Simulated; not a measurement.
**As started on a Se site in chalcopyrite CuGaSe2, 64 atoms, charge −1**

Wanted: geometry, formation energy and gap levels of the defect, compared across PBEsol and HSE06.

Program: an electronic-structure code, PAW, plane waves. These are calculated values, not measurements.

### 1 Starting point

64 atoms (16 Cu, 16 Ga, 31 Se, 1 As); a = 11.140 Å, b = 11.140 Å, c = 11.071 Å, α = 90.00°, β = 90.00°, γ = 90.00°. All atoms were shaken off their sites by about 0.02 Å along each axis. Defect site 1: (0.629, 0.625, 0.625).

The runs, in order: (2) PBEsol relaxation at the single k point (¼, ¼, ¼), on 1 × NVIDIA GB200 with 8 threads of Arm Neoverse-V2; (3) HSE06 single point at the single k point (¼, ¼, ¼), on 1 × NVIDIA GB200 with 8 threads of Arm Neoverse-V2.

### 2 Relaxing the atoms with PBEsol

Input file in.yaml:

```yaml
crystal:
  lattice:
    - [11.139734, -0.000110, -0.000022]
    - [-0.000110, 11.139734, -0.000022]
    - [-0.000022, -0.000022, 11.070855]
  atoms:
    - { symbol: Cu, position: [0.996568, 0.001790, 0.999864] }
    - { symbol: Cu, position: [0.003103, 0.501426, 0.999822] }
    - { symbol: Cu, position: [0.498866, 0.997979, 0.999148] }
    - { symbol: Cu, position: [0.502539, 0.497530, 0.000382] }
    - { symbol: Cu, position: [0.001673, 0.250134, 0.249343] }
    - { symbol: Cu, position: [0.002323, 0.748521, 0.251552] }
    - { symbol: Cu, position: [0.501951, 0.248850, 0.247138] }
    - { symbol: Cu, position: [0.499084, 0.751293, 0.251362] }
    - { symbol: Cu, position: [0.247008, 0.002004, 0.755318] }
    - { symbol: Cu, position: [0.248615, 0.499664, 0.751951] }
    - { symbol: Cu, position: [0.752007, 0.999662, 0.753227] }
    - { symbol: Cu, position: [0.747892, 0.502540, 0.744350] }
    - { symbol: Cu, position: [0.253589, 0.253124, 0.500697] }
    - { symbol: Cu, position: [0.245599, 0.751522, 0.502973] }
    - { symbol: Cu, position: [0.748448, 0.247625, 0.497252] }
    - { symbol: Cu, position: [0.750339, 0.752003, 0.500864] }
    - { symbol: Ga, position: [0.998704, 0.998293, 0.501208] }
    - { symbol: Ga, position: [0.997763, 0.501142, 0.497936] }
    - { symbol: Ga, position: [0.500445, 0.997667, 0.497359] }
    - { symbol: Ga, position: [0.502646, 0.500576, 0.498512] }
    - { symbol: Ga, position: [0.249075, 0.997761, 0.249926] }
    - { symbol: Ga, position: [0.251119, 0.501472, 0.249509] }
    - { symbol: Ga, position: [0.751222, 0.997806, 0.249781] }
    - { symbol: Ga, position: [0.751048, 0.503135, 0.251044] }
    - { symbol: Ga, position: [0.251405, 0.250489, 0.999052] }
    - { symbol: Ga, position: [0.246391, 0.749362, 0.998493] }
    - { symbol: Ga, position: [0.746103, 0.244695, 0.001647] }
    - { symbol: Ga, position: [0.745724, 0.751261, 0.998326] }
    - { symbol: Ga, position: [0.999222, 0.247600, 0.747265] }
    - { symbol: Ga, position: [0.999720, 0.749796, 0.752391] }
    - { symbol: Ga, position: [0.499770, 0.248843, 0.748137] }
    - { symbol: Ga, position: [0.498675, 0.749893, 0.747267] }
    - { symbol: Se, position: [0.123025, 0.124542, 0.123519] }
    - { symbol: Se, position: [0.121365, 0.623369, 0.126607] }
    - { symbol: Se, position: [0.616675, 0.122953, 0.122540] }
    - { symbol: Se, position: [0.617593, 0.626308, 0.126901] }
    - { symbol: Se, position: [0.129296, 0.129538, 0.624264] }
    - { symbol: Se, position: [0.127953, 0.623992, 0.625214] }
    - { symbol: Se, position: [0.628976, 0.124362, 0.625871] }
    - { symbol: Se, position: [0.379121, 0.370730, 0.127261] }
    - { symbol: Se, position: [0.378189, 0.874799, 0.126740] }
    - { symbol: Se, position: [0.880221, 0.375894, 0.125234] }
    - { symbol: Se, position: [0.877756, 0.874833, 0.124277] }
    - { symbol: Se, position: [0.374311, 0.128011, 0.374363] }
    - { symbol: Se, position: [0.373037, 0.625373, 0.376446] }
    - { symbol: Se, position: [0.875034, 0.130230, 0.378482] }
    - { symbol: Se, position: [0.873739, 0.631138, 0.375644] }
    - { symbol: Se, position: [0.126004, 0.373998, 0.375417] }
    - { symbol: Se, position: [0.124433, 0.872181, 0.376823] }
    - { symbol: Se, position: [0.623759, 0.369223, 0.375358] }
    - { symbol: Se, position: [0.622916, 0.870172, 0.373727] }
    - { symbol: Se, position: [0.375634, 0.120040, 0.876564] }
    - { symbol: Se, position: [0.378947, 0.621830, 0.872099] }
    - { symbol: Se, position: [0.873714, 0.120688, 0.872602] }
    - { symbol: Se, position: [0.875085, 0.620582, 0.875802] }
    - { symbol: Se, position: [0.371134, 0.372818, 0.624542] }
    - { symbol: Se, position: [0.370440, 0.872710, 0.625917] }
    - { symbol: Se, position: [0.872360, 0.377065, 0.626609] }
    - { symbol: Se, position: [0.870970, 0.878124, 0.624514] }
    - { symbol: Se, position: [0.123650, 0.376339, 0.873929] }
    - { symbol: Se, position: [0.124036, 0.882568, 0.875512] }
    - { symbol: Se, position: [0.627269, 0.377890, 0.874524] }
    - { symbol: Se, position: [0.626757, 0.880383, 0.878605] }
    - { symbol: As, position: [0.628394, 0.627243, 0.625080] }
  symmetry: { detect: false }
kpoints:
  mp_grid: { grid: [1, 1, 1], shift: [0.25, 0.25, 0.25] }
hamiltonian:
  xc: pbesol
total_charge: -1
scf:
  occupations: { method: fermi_dirac, width: 0.01 }
relax:
  f_tol: 0.03
  max_steps: 80
  escape_saddle: false
  adjacent_minimum: "off"
output:
  forces: true
  eigenvalues: true
  populations: true
  charged_corrections: { epsilon: 11 }
```

Started as:

```console
> dft run in.yaml --threads 8 --pin off --max-ram 118750MiB --runs-dir r --events-out ev --progress --plain --backend cuda --devices 0, --max-vram 170GiB
```

After this run come: HSE06 on the final geometry.

Before running it: what results should come out? Wanted: for each run, formation energy; host gap; top filled to lowest empty.

As calculated:

```
             level        time  formation energy (eV)  host gap (eV)  top filled to lowest empty (eV)
PBEsol, relaxation   8 s (GPU)                   1.12           0.10                             1.14
             HSE06  49 s (GPU)                   1.96           1.39                             2.15
```

| quantity | value |
| --- | --- |
| relaxation | 6 recorded steps, 0.44 eV gained |
| largest shift | 0.15 Å (Ga20) |

The relaxation lowers the energy by 0.44 eV; the largest shift is 0.15 Å (Ga20). The formation energy at E_F = VBM goes from 1.12 eV (PBEsol) to 1.96 eV (HSE06), as the host gap goes from 0.10 to 1.39 eV. The reservoirs are the elements' reference phases; where the defect changes the composition, the value depends on that choice. HSE06 shows no level inside the gap that the count of atoms sharing it marks as tightly localised. Spin–orbit coupling is left out, which matters for the band edges of the heavier elements here. The host's edges were read at Γ, so band-like levels at this k point need not coincide with them. Finite-cell errors of some tenths of an eV remain in such numbers. The dielectric constant of 11 in the correction is an assumed value.
